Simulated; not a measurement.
# C2H5FOSi: vertical energies of changing the electron count, by script

The task is vertical energies of changing the electron count, for C2H5FOSi. SMILES: FC1CO[SiH2]1.

Computed with an electronic-structure code, driven from Python. Level of theory: PBE/def2-SVPD.

## 1. The system

Bond lengths: F1–C2 1.309 Å, C2–C3 1.530 Å, C3–O4 1.546 Å, C2–Si5 1.874 Å, O4–Si5 1.698 Å, C2–H6 1.095 Å, C3–H7 1.089 Å, C3–H8 1.095 Å, Si5–H9 1.541 Å, Si5–H10 1.447 Å. Angles (14 of 19 angles, heavy atoms first): F1–C2–C3 113.7°, F1–C2–Si5 116.1°, C3–C2–Si5 83.0°, C2–C3–O4 99.4°, C3–O4–Si5 88.7°, C2–Si5–O4 81.9°, F1–C2–H6 113.9°, C3–C2–H6 114.1°, Si5–C2–H6 112.5°, C2–C3–H7 118.5°, C2–C3–H8 116.4°, O4–C3–H7 108.2°, O4–C3–H8 106.3°, C2–Si5–H9 114.6°.

The script holds or builds the structure itself.

## 2. The code

Input file c2h5fosi.py:

```python
import dft as az

BASIS_SET = "def2-SVPD"
XC = "pbe"


def energy(molecule, charge=0, unpaired=0):
    calc = (
        molecule.calculation()
        .basis(gaussian=BASIS_SET)
        .functional(XC)
    )
    if charge:
        calc = calc.charge(charge)
    if unpaired:
        calc = calc.spin("collinear", total=unpaired)
    return calc.run(threads=1).report["free_energy_ev"]

GEOMETRY = """
F    -1.85340   -0.23140   -0.65840
C    -0.89530   -0.07240    0.21900
C     0.23760   -1.09230    0.08350
O     1.44890   -0.14400    0.23630
Si    0.45260    1.14380   -0.24450
H    -1.25210    0.06710    1.24500
H     0.34350   -1.62990   -0.85760
H     0.32510   -1.83330    0.88560
H     0.63110    2.31290    0.74390
H     0.64500    1.42830   -1.64980
"""


def main() -> None:
    system = az.Crystal.molecule()
    for line in GEOMETRY.strip().splitlines():
        symbol, *xyz = line.split()
        system = system.atom(symbol, [float(v) for v in xyz])

    parent = energy(system, 0, 0)
    cation = energy(system, 1, 1)
    print(f"E(N)   = {parent:.5f} eV")
    print(f"E(N-1) = {cation:.5f} eV  (1 unpaired)")
    print(f"vertical ionisation energy {cation - parent:.3f} eV")
    anion = energy(system, -1, 1)
    print(f"E(N+1) = {anion:.5f} eV  (1 unpaired)")
    print(f"vertical electron affinity {parent - anion:.3f} eV" + ("" if anion < parent else " (unbound in this basis)"))
    print(f"fundamental gap IP - EA = {cation + anion - 2 * parent:.3f} eV")


if __name__ == "__main__":
    main()
```

## 3. The input behind the calls

The package turns the script's settings into the engine's input (first run):

```yaml
crystal:
  periodic: [false, false, false]
  atoms:
    - { symbol: F, position_ang: [-1.8534, -0.2314, -0.6584] }
    - { symbol: C, position_ang: [-0.8953, -0.0724, 0.219] }
    - { symbol: C, position_ang: [0.2376, -1.0923, 0.0835] }
    - { symbol: O, position_ang: [1.4489, -0.144, 0.2363] }
    - { symbol: Si, position_ang: [0.4526, 1.1438, -0.2445] }
    - { symbol: H, position_ang: [-1.2521, 0.0671, 1.245] }
    - { symbol: H, position_ang: [0.3435, -1.6299, -0.8576] }
    - { symbol: H, position_ang: [0.3251, -1.8333, 0.8856] }
    - { symbol: H, position_ang: [0.6311, 2.3129, 0.7439] }
    - { symbol: H, position_ang: [0.645, 1.4283, -1.6498] }
basis:
  gaussian:
    orbitals: def2-SVPD
hamiltonian:
  xc: pbe
```

## 4. The run

Launch:

```console
> python c2h5fosi.py
```

The program printed:

```text
E(N)   = -14777.34833 eV
E(N-1) = -14767.75748 eV  (1 unpaired)
vertical ionisation energy 9.591 eV
E(N+1) = -14776.57788 eV  (1 unpaired)
vertical electron affinity -0.770 eV (unbound in this basis)
fundamental gap IP - EA = 10.361 eV
```

It took 46 s on 1 thread of Arm Neoverse V2, shared host; peak memory 0.43 GiB.

## 5. What changed from run to run

The engine's inputs for the other runs:

Run 2, against run 1:

```diff
@@ -18,0 +19,4 @@
+magnetization:
+  spin_polarized: true
+  initial_magnetization: 1.0
+total_charge: 1.0
```

Run 3, against run 1:

```diff
@@ -18,0 +19,4 @@
+magnetization:
+  spin_polarized: true
+  initial_magnetization: 1.0
+total_charge: -1.0
```

## 6. What each run gave

From the records of these 3 runs:

| run | system | unpaired or total moment | energy (eV) | <S²> | SCF cycles | CPU time (s) |
| --- | --- | --- | --- | --- | --- | --- |
| 1 | C2H5FOSi | not set | -14777.3483 | 0.00 | 18 | 4.6 |
| 2 | C2H5FOSi, charge +1 | 1 | -14767.7575 | 0.75 | 45 | 24 |
| 3 | C2H5FOSi, charge -1 | 1 | -14776.5779 | 0.75 | 39 | 17 |

Totals carry meaning only in balanced differences at one level of theory.

## 7. Summary of results

| quantity | value |
| --- | --- |
| vertical ionisation energy | 9.591 eV |
| vertical electron affinity | -0.770 eV |
| runs compared | 3 |

The ionisation energy is a difference of two total energies at the neutral geometry. The added electron isn't bound in this basis, so the negative affinity reflects the basis as much as the molecule. At this unrelaxed geometry removing an electron costs 9.59 eV and an added one is unbound in this basis (by 0.77 eV). Reading the output:
- The geometry is a force-field or estimated start, not a minimum of this method, and the basis set is short of its limit. All parts are taken at fixed geometry, without zero-point energy. At an unrelaxed start these energies can be a whole eV from those at the minimum, and a small affinity can change sign.
- A negative electron affinity means that the anion is unbound here; its size hangs on the basis and tends to about zero as the basis grows, and so does its part in any gap built on it.
